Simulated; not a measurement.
# Te3Pt2: one candidate of a structure search, part 3 of 3

The task: take a trial cell of Te3Pt2 to zero force and stress.

DFT PBE, scalar-relativistic, plane waves, PAW.

**5. Relaxation on the finer mesh**

The end of the coarse run is made exact in the group found at a tolerance of 0.06 Å and reduced to its primitive cell.

Input file input.yaml:

```yaml
crystal:
  lattice:
    - [4.4901508254, -5.5125908629, 0.0]
    - [4.4901508254, 5.5125908629, 0.0]
    - [0.0, 0.0, 2.9073595334]
  atoms:
    - { symbol: Te, position: [0.8558849106, 0.1441150894, 0.0] }
    - { symbol: Te, position: [0.1441150894, 0.8558849106, 0.0] }
    - { symbol: Te, position: [0.5, 0.5, 0.0] }
    - { symbol: Pt, position: [0.0, 0.5, 0.0] }
    - { symbol: Pt, position: [0.5, 0.0, 0.0] }
basis:
  ecutwfc: 420
kpoints:
  mp_grid: { grid: [6, 6, 14] }
hamiltonian:
  xc: pbe
scf:
  occupations: { method: gaussian, width: 0.1 }
output:
  forces: true
  stress: true
  eigenvalues: true
relax:
  adjacent_minimum: "off"
  f_tol: 0.01
  max_steps: 80
  cell: { stress_tol: 0.05 }
```

Launch:

```bash
$ dft run input.yaml --threads 1 --pin off --max-ram 2560MiB --backend cpu --events-out ev --progress --plain --runs-dir out
```

Standard output:

```text
Warning: RAYON_NUM_THREADS=1 ignored (pool sized by the plan → 1); use --threads N
Engine: dft, x86_64-unknown-linux-gnu
Pseudopotentials: kind: paw
Pseudopotential: Te, paw, valence charge 16, recommended cutoff 420 eV (normal), Te.paw
Pseudopotential: Pt, paw, valence charge 18, recommended cutoff 420 eV (normal), Pt.paw
Functional definition: PBE
  parameter kappa = 0.804
  parameter beta = 0.06672455060314922
  exchange = pbe_x(kappa = kappa, mu = beta*pi^2/3)
  correlation = pbe_c(beta = beta)
Crystal: 5 atoms, lattice volume = 143.928 Å³
Basis set: ecut = 420 eV, 2801 PW (Γ), exchange–correlation on 96×96×40 points (8 copies of the dense FFT grid, shifted against one another)
Bands: 51, of which v1, the nominal top of the filled ones, is band 42 counted from 1 (41 counted from 0)
Symmetry: 8 space group operations
Space group: Cmmm (ITA 65), of the structure as read, at distance tolerance 5.2e-5 Å
k-points: 104 of 504
Non-local potential: Te, projectors of the file, l = 0: 2, l = 1: 2, l = 2: 2, l = 3: 2
Non-local potential: Pt, projectors of the file, l = 0: 3, l = 1: 2, l = 2: 2, l = 3: 1
PAW form: soft (Blöchl's): semilocal exchange-correlation on the pseudo side does not see the compensation charge
PAW one-centre angular grid: Te, 590 points (default); XC on 64 Gauss nodes
PAW one-centre angular grid: Pt, 590 points (default); XC on 64 Gauss nodes
Initial density: superposition of atomic densities (neutral atoms: chi_scale 0, normalization atom), corrected by the library's trained network
Initial wavefunctions: pseudopotential atomic-orbital guess
Functional: x = pbe(κ = 0.804, μ = 0.2195149727645171), c = pbe(β = 0.06672455060314922)
SCF iter   1: F=—  HF=-45984.690230 eV  |F-HF|=—  |Δ(HF+E_count)|=         —  Δρ=3.72e-3  dr2=2.34e-2  ethr=1.77e-3  ⟨swp⟩=8.4  Hψ=22154  notcnv=0  defer=45
preconditioner: auto → LDOS  [metal: Δε(μ)=0.024 eV  Ē_g=7.992 eV  σ=0.100 eV  W_gap=0.13  n_scr=36 (ndim 8)  ℏωp=19.1 eV  f_vac=0.079  D(μ)=3.35/eV (n_scr^D=16)  β→1.0]
SCF iter   2: F=—  HF=-45984.689766 eV  |F-HF|=—  |Δ(HF+E_count)|=   4.64e-4  Δρ=1.53e-3  dr2=3.71e-3  ethr=2.79e-5  ⟨swp⟩=2.0  Hψ=10145  notcnv=0  defer=196
SCF iter   3: F=—  HF=-45984.689113 eV  |F-HF|=—  |Δ(HF+E_count)|=   6.53e-4  Δρ=5.64e-4  dr2=6.02e-4  ethr=4.41e-6  ⟨swp⟩=2.0  Hψ=8585  notcnv=0  defer=196
SCF iter   4: F=—  HF=-45984.688964 eV  |F-HF|=—  |Δ(HF+E_count)|=   1.49e-4  Δρ=1.16e-4  dr2=2.60e-5  ethr=7.16e-7  ⟨swp⟩=2.0  Hψ=8495  notcnv=0  defer=196
SCF iter   5: F=—  HF=-45984.688836 eV  |F-HF|=—  |Δ(HF+E_count)|=   1.27e-4  Δρ=4.08e-5  dr2=3.24e-6  ethr=3.10e-8  ⟨swp⟩=2.0  Hψ=6786  notcnv=0  defer=196
SCF iter   6: F=—  HF=-45984.688836 eV  |F-HF|=—  |Δ(HF+E_count)|=   4.95e-8  Δρ=1.43e-5  dr2=4.57e-7  ethr=3.86e-9  ⟨swp⟩=2.0  Hψ=8470  notcnv=0  defer=196
SCF iter   7: F=-45984.688836 eV  HF=-45984.688836 eV  |F-HF|=2.63e-8  |Δ(HF+E_count)|=   2.66e-8  Δρ=3.77e-6  dr2=4.50e-8  ethr=1.19e-10  ⟨swp⟩=11.2  Hψ=22583  notcnv=0
SCF 1 converged in 7 iterations: F = -45984.688836 eV  dr2 = 4.50e-8
relax step   1: F+E_penalty+E_count = -45984.68883646 eV  Δ(F+E_penalty+E_count) = +0.000e0 eV  max|allowed force component| = 2.122e-1 eV/Å  Δτ_max = 0.0000 Å  P = +0.534 GPa  Ω = 143.928 Å³  (7 SCF iters, dr2 threshold 1.00e-7 eV, accepted)
Crystal: 5 atoms, lattice volume = 143.145 Å³
Basis set: ecut = 420 eV, 2773 PW (Γ), exchange–correlation on 96×96×40 points (8 copies of the dense FFT grid, shifted against one another)
Initial density: handed on by an earlier stage of this run
Initial wavefunctions: those handed on with the density
iter 1 solved again at ethr=2.48e-5 eV; its pass at ethr=3.10e-3 eV (dr2=2.08e-2 eV) is discarded
SCF iter   1: F=—  HF=-45984.669422 eV  |F-HF|=—  |Δ(HF+E_count)|=         —  Δρ=4.05e-3  dr2=1.95e-2  ethr=2.48e-5  ⟨swp⟩=1.8  Hψ=27607  notcnv=0
preconditioner: auto → LDOS  [metal: Δε(μ)=0.025 eV  Ē_g=7.914 eV  σ=0.100 eV  W_gap=0.14  n_scr=36 (ndim 8)  ℏωp=19.1 eV  f_vac=0.069  D(μ)=2.49/eV (n_scr^D=8)  β→1.0]
SCF iter   2: F=—  HF=-45984.667803 eV  |F-HF|=—  |Δ(HF+E_count)|=   1.62e-3  Δρ=1.31e-3  dr2=3.55e-3  ethr=2.32e-5  ⟨swp⟩=2.0  Hψ=7293  notcnv=0
SCF iter   3: F=—  HF=-45984.667075 eV  |F-HF|=—  |Δ(HF+E_count)|=   7.28e-4  Δρ=4.34e-4  dr2=2.51e-4  ethr=4.23e-6  ⟨swp⟩=2.0  Hψ=7259  notcnv=0
SCF iter   4: F=—  HF=-45984.666974 eV  |F-HF|=—  |Δ(HF+E_count)|=   1.01e-4  Δρ=1.26e-4  dr2=2.93e-5  ethr=2.99e-7  ⟨swp⟩=2.0  Hψ=9501  notcnv=0
SCF iter   5: F=—  HF=-45984.666969 eV  |F-HF|=—  |Δ(HF+E_count)|=   5.61e-6  Δρ=2.98e-5  dr2=1.74e-6  ethr=3.48e-8  ⟨swp⟩=2.4  Hψ=8378  notcnv=0
SCF iter   6: F=-45984.666969 eV  HF=-45984.666969 eV  |F-HF|=3.68e-8  |Δ(HF+E_count)|=   8.68e-8  Δρ=9.03e-6  dr2=1.40e-7  ethr=5.95e-10  ⟨swp⟩=7.6  Hψ=22475  notcnv=0
SCF 2 converged in 6 iterations: F = -45984.666969 eV  dr2 = 1.40e-7
relax step   2: F+E_penalty+E_count = -45984.66696870 eV  Δ(F+E_penalty+E_count) = +2.187e-2 eV  max|allowed force component| = 7.339e-1 eV/Å  Δτ_max = 0.0976 Å  P = -0.786 GPa  Ω = 143.145 Å³  energy of the carried Pulay correction = +1.679e-4 eV  (6 SCF iters, dr2 threshold 5.00e-7 eV, rejected (line search))
Crystal: 5 atoms, lattice volume = 144.455 Å³
Basis set: ecut = 420 eV, 2797 PW (Γ), exchange–correlation on 96×96×40 points (8 copies of the dense FFT grid, shifted against one another)
iter 1 solved again at ethr=1.18e-5 eV; its pass at ethr=3.10e-3 eV (dr2=9.89e-3 eV) is discarded
SCF iter   1: F=—  HF=-45984.706566 eV  |F-HF|=—  |Δ(HF+E_count)|=         —  Δρ=2.86e-3  dr2=1.22e-2  ethr=1.18e-5  ⟨swp⟩=2.1  Hψ=26799  notcnv=0
preconditioner: auto → LDOS  [metal: Δε(μ)=0.014 eV  Ē_g=7.933 eV  σ=0.100 eV  W_gap=0.08  n_scr=36 (ndim 8)  ℏωp=19.0 eV  f_vac=0.075  D(μ)=3.09/eV (n_scr^D=16)  β→1.0]
SCF iter   2: F=—  HF=-45984.705581 eV  |F-HF|=—  |Δ(HF+E_count)|=   9.86e-4  Δρ=9.32e-4  dr2=1.41e-3  ethr=1.18e-5  ⟨swp⟩=2.0  Hψ=8778  notcnv=0
SCF iter   3: F=—  HF=-45984.705321 eV  |F-HF|=—  |Δ(HF+E_count)|=   2.59e-4  Δρ=4.20e-4  dr2=2.67e-4  ethr=1.68e-6  ⟨swp⟩=2.0  Hψ=8848  notcnv=0
SCF iter   4: F=—  HF=-45984.705241 eV  |F-HF|=—  |Δ(HF+E_count)|=   8.05e-5  Δρ=9.12e-5  dr2=1.72e-5  ethr=3.18e-7  ⟨swp⟩=2.0  Hψ=8823  notcnv=0
SCF iter   5: F=—  HF=-45984.705120 eV  |F-HF|=—  |Δ(HF+E_count)|=   1.21e-4  Δρ=2.29e-5  dr2=1.81e-6  ethr=2.05e-8  ⟨swp⟩=2.2  Hψ=7593  notcnv=0
SCF iter   6: F=—  HF=-45984.705119 eV  |F-HF|=—  |Δ(HF+E_count)|=   4.38e-7  Δρ=6.36e-6  dr2=1.19e-7  ethr=2.16e-9  ⟨swp⟩=1.6  Hψ=5682  notcnv=0
SCF iter   7: F=—  HF=-45984.705119 eV  |F-HF|=—  |Δ(HF+E_count)|=   1.25e-8  Δρ=1.66e-6  dr2=6.36e-9  ethr=1.41e-10  ⟨swp⟩=2.0  Hψ=8789  notcnv=0
SCF iter   8: F=—  HF=-45984.705119 eV  |F-HF|=—  |Δ(HF+E_count)|=  4.37e-10  Δρ=4.75e-7  dr2=4.35e-10  ethr=7.57e-12  ⟨swp⟩=2.3  Hψ=7530  notcnv=0
SCF iter   9: F=-45984.705119 eV  HF=-45984.705119 eV  |F-HF|=1.46e-11  |Δ(HF+E_count)|=  8.00e-11  Δρ=1.08e-7  dr2=1.57e-11  ethr=1.00e-12  ⟨swp⟩=6.2  Hψ=20411  notcnv=0
SCF 3 converged in 9 iterations: F = -45984.705119 eV  dr2 = 1.57e-11
relax step   3: F+E_penalty+E_count = -45984.70511931 eV  Δ(F+E_penalty+E_count) = -1.628e-2 eV  max|allowed force component| = 4.152e-3 eV/Å  Δτ_max = 0.0253 Å  P = -0.369 GPa  Ω = 144.455 Å³  energy of the carried Pulay correction = -1.124e-4 eV  (9 SCF iters, accepted)
[... 10 lines left out ...]
relax step   4: F+E_penalty+E_count = -45984.71271858 eV  Δ(F+E_penalty+E_count) = -7.599e-3 eV  max|allowed force component| = 9.678e-5 eV/Å  Δτ_max = 0.0021 Å  P = -0.100 GPa  Ω = 143.182 Å³  energy of the carried Pulay correction = +1.600e-4 eV  (5 SCF iters, dr2 threshold 5.00e-7 eV, accepted)
[... 11 lines left out ...]
relax step   5: F+E_penalty+E_count = -45984.72803268 eV  Δ(F+E_penalty+E_count) = -1.531e-2 eV  max|allowed force component| = 1.189e-1 eV/Å  Δτ_max = 0.0074 Å  P = +0.291 GPa  Ω = 140.267 Å³  energy of the carried Pulay correction = +7.928e-4 eV  (6 SCF iters, dr2 threshold 5.00e-7 eV, accepted)
[... 10 lines left out ...]
relax step   6: F+E_penalty+E_count = -45984.73304906 eV  Δ(F+E_penalty+E_count) = -5.016e-3 eV  max|allowed force component| = 5.548e-2 eV/Å  Δτ_max = 0.0244 Å  P = +0.408 GPa  Ω = 139.376 Å³  energy of the carried Pulay correction = +9.889e-4 eV  (5 SCF iters, dr2 threshold 5.00e-7 eV, accepted)
[... 10 lines left out ...]
relax step   7: F+E_penalty+E_count = -45984.73469597 eV  Δ(F+E_penalty+E_count) = -1.647e-3 eV  max|allowed force component| = 8.386e-3 eV/Å  Δτ_max = 0.0145 Å  P = -0.098 GPa  Ω = 140.284 Å³  energy of the carried Pulay correction = +7.890e-4 eV  (5 SCF iters, dr2 threshold 5.00e-7 eV, accepted)
[... 10 lines left out ...]
relax step   8: F+E_penalty+E_count = -45984.73488021 eV  Δ(F+E_penalty+E_count) = -1.842e-4 eV  max|allowed force component| = 2.839e-3 eV/Å  Δτ_max = 0.0023 Å  P = -0.007 GPa  Ω = 140.212 Å³  energy of the carried Pulay correction = +8.050e-4 eV  (5 SCF iters, dr2 threshold 8.68e-8 eV, accepted)
Basis set: ecut = 420 eV, 2741 PW (Γ), exchange–correlation on 96×96×48 points (8 copies of the dense FFT grid, shifted against one another)
Initial wavefunctions: pseudopotential atomic-orbital guess (no wavefunctions were taken with the density)
iter 1 solved again at ethr=3.29e-7 eV; its pass at ethr=3.10e-3 eV (dr2=2.76e-4 eV) is discarded
SCF iter   1: F=—  HF=-45984.733542 eV  |F-HF|=—  |Δ(HF+E_count)|=         —  Δρ=2.11e-4  dr2=2.88e-6  ethr=3.29e-7  ⟨swp⟩=3.8  Hψ=34947  notcnv=0
preconditioner: auto → LDOS  [metal: Δε(μ)=0.002 eV  Ē_g=8.000 eV  σ=0.100 eV  W_gap=0.01  n_scr=40 (ndim 8)  ℏωp=19.3 eV  f_vac=0.069  D(μ)=3.37/eV (n_scr^D=16)  β→1.0]
SCF iter   2: F=—  HF=-45984.734336 eV  |F-HF|=—  |Δ(HF+E_count)|=   7.95e-4  Δρ=2.13e-5  dr2=3.33e-7  ethr=3.43e-9  ⟨swp⟩=2.0  Hψ=9675  notcnv=0
SCF iter   3: F=—  HF=-45984.734336 eV  |F-HF|=—  |Δ(HF+E_count)|=   1.66e-7  Δρ=6.10e-6  dr2=3.80e-8  ethr=3.96e-10  ⟨swp⟩=2.0  Hψ=9671  notcnv=0
SCF iter   4: F=—  HF=-45984.734336 eV  |F-HF|=—  |Δ(HF+E_count)|=   6.68e-8  Δρ=1.08e-6  dr2=1.18e-9  ethr=4.52e-11  ⟨swp⟩=2.0  Hψ=9461  notcnv=0
SCF iter   5: F=—  HF=-45984.734336 eV  |F-HF|=—  |Δ(HF+E_count)|=   1.91e-9  Δρ=2.95e-7  dr2=1.84e-10  ethr=1.41e-12  ⟨swp⟩=2.0  Hψ=9481  notcnv=0
SCF iter   6: F=-45984.734336 eV  HF=-45984.734336 eV  |F-HF|=3.64e-11  |Δ(HF+E_count)|=  5.82e-11  Δρ=1.44e-7  dr2=3.47e-11  ethr=1.00e-12  ⟨swp⟩=6.8  Hψ=20556  notcnv=0
SCF 9 converged in 6 iterations: F = -45984.734336 eV  dr2 = 3.47e-11
relax step   9: F+E_penalty+E_count = -45984.73433610 eV  Δ(F+E_penalty+E_count) = +5.441e-4 eV  max|allowed force component| = 2.555e-3 eV/Å  Δτ_max = 0.0000 Å  P = -0.012 GPa  Ω = 140.212 Å³  stress off target by 2.96e-2 GPa  SCF on the basis re-selected at this cell (its energy is not comparable with the rows above)  (6 SCF iters)
basis re-selected at this cell: Δ(F+E_penalty+E_count) = +5.441e-4 eV, ΔP = -0.005 GPa vs the last step (what re-selecting the basis moved, of the pressure what is left beyond the Pulay correction that the steps carried, after the strain that the cell walked since its last selection, with what the two solves' SCF thresholds leave and, on support functions, any second-order correction that the steps lacked; it is no measure of the basis error at this ecutwfc). The dense FFT grid was sized anew with the basis: this SCF ran on 48×48×24 points, the steps before it on 48×48×20, so part of this shift can come from that change (see relax.cell in the input reference). This SCF's stress stands 2.96e-2 GPa from its target on what of the cell is left free (relax.cell.stress_tol is 5.00e-2 GPa) and its largest allowed force component is 2.55e-3 eV/Å (relax.f_tol is 1.00e-2 eV/Å): within both
SCF converged after 6 iterations
Free energy (F): -45984.734336 eV
Harris-Foulkes:  -45984.734336 eV  (|F-HF|=3.64e-11)
Internal energy: -45984.717470 eV  (E = F + TS)
E sigma→0 (E₀):  -45984.725903 eV
Entropy (-TS):   -0.016866 eV (-3.373 meV/atom)
Fermi energy:    10.927638 eV
--- Per-component energies (eV) ---
  E_band       = -1382.272731
  E_kinetic    = 1817.896651
  E_local      = -8756.597639  (includes V_loc(G=0)·N_el)
  E_nonlocal   = -528.590168
  E_hartree    = 4359.861509
  E_xc         = -894.144876
  E_vxc        = -914.805399  (∫ρ·V_xc dr)
  E_paw        = -32897.017777  (= ΣΔE_a)
  E_vpaw       = -1719.898742  (= ΣTr[D̂ρ^β])
  E_aug_tail   = -0.000248  (compensation charges beyond the density's cutoff)
  E_ewald      = -9086.124923
  E_smearing   = -0.016866  (= −TS)
  E_closure    = 0.000000  (closes the sum)
  Σ components = -45984.734336   (vs F -45984.734336, Δ=0.00e0)
--- Forces (eV/Å), atoms counted from 1 ---
  atom   1  Te     0.00000000    -0.00255482     0.00000000
  atom   2  Te    -0.00000000     0.00255482     0.00000000
  atom   3  Te    -0.00000000    -0.00000000     0.00000000
  atom   4  Pt     0.00000000    -0.00000000     0.00000000
  atom   5  Pt     0.00000000    -0.00000000     0.00000000
  max |Σ_I F_I| component: 4.34e-19 eV/Å
--- Stress (GPa, compression-positive) ---
        0.018888       0.000000       0.000000
        0.000000      -0.029561      -0.000000
        0.000000      -0.000000      -0.024501
  P = ⅓ Tr σ = -0.0117 GPa (-0.117 kbar)
--- Band table (eV; the first three rows and the last of 104) ---
  k-point 0: bands = ["-86.7143", "-86.7143", "-41.3439", "-41.3425", "-40.7994", "-40.7994", "-40.7371", "-40.7370", "-26.8711", "-26.8373", "-26.7864", "-26.7697", "-26.7266", "-26.7262", "-26.7156", "-26.6985", "-26.6964", "-26.6843", "-26.3313", "-26.2547", "-26.1884", "-26.1652", "-26.1641", "-3.0929", "-1.4393", "-1.0516", "4.2540", "4.7496", "6.5683", "7.0201", "7.0511", "7.1061", "8.1289", "8.3360", "8.4238", "8.9393", "8.9730", "9.0725", "9.2476", "10.0012", "10.0056", "11.3227", "12.0005", "13.6366", "15.1842", "15.2222", "15.6293", "16.3566", "16.5167", "17.5422", "19.0368"]
  k-point 1: bands = ["-86.7142", "-86.7142", "-41.3435", "-41.3420", "-40.8044", "-40.8044", "-40.7367", "-40.7366", "-26.8659", "-26.8314", "-26.7882", "-26.7713", "-26.7260", "-26.7257", "-26.7155", "-26.7002", "-26.6981", "-26.6840", "-26.3257", "-26.2563", "-26.1900", "-26.1651", "-26.1636", "-3.0187", "-1.3638", "-0.9740", "4.3112", "4.8100", "6.6190", "7.1340", "7.1699", "7.1702", "8.1825", "8.3503", "8.4389", "8.8137", "8.9933", "9.0951", "9.1954", "9.9226", "9.9350", "11.3938", "11.9246", "13.0189", "14.3682", "14.8053", "15.3362", "16.4103", "16.7042", "17.6725", "19.0971"]
  k-point 2: bands = ["-86.7137", "-86.7137", "-41.3423", "-41.3408", "-40.8184", "-40.8183", "-40.7355", "-40.7354", "-26.8517", "-26.8151", "-26.7931", "-26.7758", "-26.7256", "-26.7228", "-26.7151", "-26.7050", "-26.7028", "-26.6831", "-26.3099", "-26.2610", "-26.1947", "-26.1646", "-26.1622", "-2.7994", "-1.1390", "-0.7432", "4.4701", "4.9826", "6.7633", "7.3558", "7.4407", "7.5284", "8.3219", "8.3905", "8.4479", "8.4841", "9.0511", "9.0675", "9.1587", "9.7175", "9.7609", "11.0918", "11.5836", "12.4616", "12.7409", "13.3196", "15.6504", "16.5699", "17.1365", "17.8829", "19.2504"]
  k-point 103: bands = ["-86.7110", "-86.7110", "-41.3353", "-41.3338", "-40.8995", "-40.8995", "-40.7287", "-40.7286", "-26.8221", "-26.8021", "-26.7845", "-26.7322", "-26.7312", "-26.7306", "-26.7264", "-26.7050", "-26.6804", "-26.6793", "-26.2883", "-26.2258", "-26.2219", "-26.1622", "-26.1449", "-0.1960", "0.1361", "1.5148", "4.2540", "5.1157", "5.6429", "6.0205", "7.4988", "7.5031", "7.9090", "8.4711", "8.4714", "8.5528", "8.5693", "8.8052", "8.8170", "9.6044", "10.0675", "11.5710", "11.6476", "12.0491", "12.7751", "13.7831", "14.1346", "15.4933", "16.4120", "16.8009", "17.0768"]
--- Relaxed structure (8 steps of the walk, 7 accepted, 1 SCFs on fresh bases) ---
  F+E_penalty+E_count = -45984.73433610 eV   max|allowed force component| = 2.555e-3 eV/Å   (the final SCF, on the basis selected at the relaxed cell)
  cell:  # Å, volume = 140.2117 Å³
    - [4.585057068973796, -5.100511436271925, 0.0]
    - [4.585057068973796, 5.100511436271925, 0.0]
    - [0.0, 0.0, 2.9977530933372427]
  atoms:
    - { symbol: Te, position: [0.8540035145471682, 0.14599648545283184, 0.0] }
    - { symbol: Te, position: [0.14599648545283184, 0.8540035145471682, 0.0] }
    - { symbol: Te, position: [0.5, 0.5, 0.0] }
    - { symbol: Pt, position: [-5.551115123125783e-17, 0.5, 0.0] }
    - { symbol: Pt, position: [0.5, -5.551115123125783e-17, 0.0] }
```

It took 14 min on 1 thread of Intel Xeon at 2.50GHz (Skylake/Cascade Lake), shared host; peak memory 0.79 GiB.

The steps of the relaxation:

| step | E - E(step 1) (eV/cell) | largest force component (eV/Å) | pressure (GPa) | volume (Å³) |
| --- | --- | --- | --- | --- |
| 1 | 0.0000 | 0.2122 | 0.53 | 143.93 |
| 2 | 0.0219 | 0.7339 | -0.79 | 143.14 |
| 3 | -0.0163 | 0.0042 | -0.37 | 144.45 |
| 4 | -0.0239 | 0.0001 | -0.10 | 143.18 |
| 5 | -0.0392 | 0.1189 | 0.29 | 140.27 |
| 6 | -0.0442 | 0.0555 | 0.41 | 139.38 |
| 7 | -0.0459 | 0.0084 | -0.10 | 140.28 |
| 8 | -0.0460 | 0.0028 | -0.01 | 140.21 |
| 9 | -0.0455 | 0.0026 | -0.01 | 140.21 |

Step 1 is the start. Step 9 repeats the geometry before it on a plane-wave basis chosen anew for that cell, so its energy need not be comparable with the rows above. Step 2 was tried and not accepted.

Lengths and angles in the start's conventional setting:

|  | before | after | change |
| --- | --- | --- | --- |
| a (Å) | 8.980 | 9.170 | +2.1 % |
| b (Å) | 11.025 | 10.201 | -7.5 % |
| c (Å) | 2.907 | 2.998 | +3.1 % |
| volume (Å³/atom) | 28.79 | 28.04 | -2.6 % |
| shortest distance (Å) | 2.530 | 2.526 | -0.2 % |
| space group (0.01 Å) | Cmmm | Cmmm | same |

The run keeps the 8 symmetry operations of the start, so it could not have lowered the symmetry.

**6. Changed: chi_scale 0.1, n_extra_bands 32**

Input file input.yaml:

```yaml
crystal:
  lattice:
    - [4.585057069, -5.1005114363, 0.0]
    - [4.585057069, 5.1005114363, 0.0]
    - [0.0, 0.0, 2.9977530933]
  atoms:
    - { symbol: Te, position: [0.8540035145, 0.1459964855, 0.0] }
    - { symbol: Te, position: [0.1459964855, 0.8540035145, 0.0] }
    - { symbol: Te, position: [0.5, 0.5, 0.0] }
    - { symbol: Pt, position: [0.0, 0.5, 0.0] }
    - { symbol: Pt, position: [0.5, 0.0, 0.0] }
basis:
  ecutwfc: 420
kpoints:
  mp_grid: { grid: [6, 6, 14] }
hamiltonian:
  xc: pbe
scf:
  occupations: { method: gaussian, width: 0.1 }
  initial_density: { chi_scale: 0.1 }
  n_extra_bands: 32
output:
  forces: true
  eigenvalues: true
  stress: true
```

Launch:

```bash
$ dft run input.yaml --threads 1 --pin off --max-ram 2560MiB --backend cpu --events-out ev --progress --plain --runs-dir out
```

Standard output (excerpt; [...] marks lines left out):

```text
Warning: RAYON_NUM_THREADS=1 ignored (pool sized by the plan → 1); use --threads N
scf.n_extra_bands = 32 over 42 filled bands (N_el = 84.0): the run solves 74 bands
[...]
Pseudopotentials: kind: paw
Pseudopotential: Te, paw, valence charge 16, recommended cutoff 420 eV (normal), Te.paw
Pseudopotential: Pt, paw, valence charge 18, recommended cutoff 420 eV (normal), Pt.paw
Functional definition: PBE
[...]
Crystal: 5 atoms, lattice volume = 140.212 Å³
[...]
  atom   2  Te     0.00000000     0.00257045     0.00000000
  atom   3  Te    -0.00000000     0.00000000     0.00000000
  atom   4  Pt     0.00000000     0.00000000     0.00000000
  atom   5  Pt     0.00000000     0.00000000     0.00000000
[...]
--- Stress (GPa, compression-positive) ---
        0.018997       0.000000       0.000000
        0.000000      -0.029537       0.000000
        0.000000       0.000000      -0.024354
  P = ⅓ Tr σ = -0.0116 GPa (-0.116 kbar)
--- Band table (eV; the first three rows and the last of 104) ---
[...]
```

Run time: 87 s. Hardware: 1 thread of Intel Xeon at 2.50GHz (Skylake/Cascade Lake), shared host; peak memory 0.94 GiB.

| run | ending | energy change | pressure (GPa) | gap (eV) | force (eV/Å) | cycles | time |
| --- | --- | --- | --- | --- | --- | --- | --- |
| step 5 | converged | 0 | 0.0 | 0.00 | 0.00 | - | 14 min |
| variant | converged | 0.0 meV/atom | 0.0 | 0.00 | 0.00 | 8 | 87 s |

With the changed start and band count the energy agrees within 0.5 meV/atom.

**7. Results**

What follows sums up all 3 parts. Changes of volume or cell count from the first structure of part 1.

```
                              quantity                                                                       value
symmetry at the end (tolerance 0.05 Å)                                                   space group Cmmm (No. 65)
                     conventional cell  a = 9.170 Å, b = 10.201 Å, c = 2.998 Å, α = 90.00°, β = 90.00°, γ = 90.00°
                                volume                                                               28.04 Å³/atom
              energy over the elements                                                               +0.24 eV/atom
                       gap on the mesh                                                                none (metal)
```

**Reading.** The space group Cmmm (No. 65) is kept, and the volume per atom shrinks by 5.8 % from the first guess. The formation energy is positive, so the separate elements lie lower. No finished test with a distortion of lower symmetry is shown, so the end may be a saddle point. Spin-orbit coupling is left out for Pt, Te. Where forces pass 15 eV/Å atoms stand far too close, the PAW spheres overlap strongly and those numbers are rough.
